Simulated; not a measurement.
# MnAu: the cost of one run

Program: an electronic-structure code. Level of theory: DFT PBE, scalar-relativistic, plane waves, PAW. These are calculated values, not measurements.

## Step 1: Starting point

It takes space group P4mm (No. 99, tetragonal). Conventional cell: a = 3.216 Å, b = 3.216 Å, c = 10.648 Å, α = 90.00°, β = 90.00°, γ = 90.00°. Mn (site symmetry 4mm) is surrounded by 4 Au at 2.79 Å. Around Mn (site symmetry 4mm) lie 8 Au at 2.79 Å. Au (site symmetry 4mm) has 8 Mn at 2.79 Å as nearest neighbours. Au (site symmetry 4mm) has 4 Mn at 2.79 Å as nearest neighbours.

Structure file:

```
CELL_PARAMETERS angstrom
0.00000 -3.21599 0.00000
0.00000 0.00000 -3.21599
10.64796 0.00000 0.00000
ATOMIC_POSITIONS crystal
Mn 0.50000 0.50000 0.07549
Mn 0.50000 0.50000 0.37752
Mn 0.50000 0.50000 0.67955
Au 0.00000 0.00000 0.22651
Au 0.00000 0.00000 0.52853
Au 0.00000 0.00000 0.83056
```

## Step 2: The crystal opened by +1.00 Å across the cut

input.yaml

```yaml
crystal:
  lattice:
    - [0.0, -3.215987302, 0.0]
    - [0.0, 0.0, -3.215987302]
    - [10.647961906, 0.0, 0.0]
  atoms:
    - { symbol: Mn, position: [0.5, 0.5, 0.0754920081], spin: 4.34 }
    - { symbol: Mn, position: [0.5, 0.5, 0.377520446], spin: 4.34 }
    - { symbol: Mn, position: [0.5, 0.5, 0.679548884], spin: 4.34 }
    - { symbol: Au, position: [0.0, 1.0, 0.2265062271] }
    - { symbol: Au, position: [0.0, 1.0, 0.528534665] }
    - { symbol: Au, position: [0.0, 1.0, 0.830563103] }
basis:
  ecutwfc: 420
kpoints:
  mp_grid: { grid: [18, 18, 6] }
hamiltonian:
  xc: pbe
scf:
  occupations: { method: gaussian, width: 0.15 }
output:
  forces: true
  stress: true
  eigenvalues: true
  populations: true
magnetization:
  spin_polarized: true
```

The run is started by

```console
$ dft run input.yaml --threads 2 --pin off --max-ram 5120MiB --backend cpu --events-out ev --progress --plain --runs-dir out
```

**Question.** How long does this run take on 2 threads of Arm Neoverse V1, shared host, and how much memory does it need?

About 6 min, with a peak of 2.2 GiB.
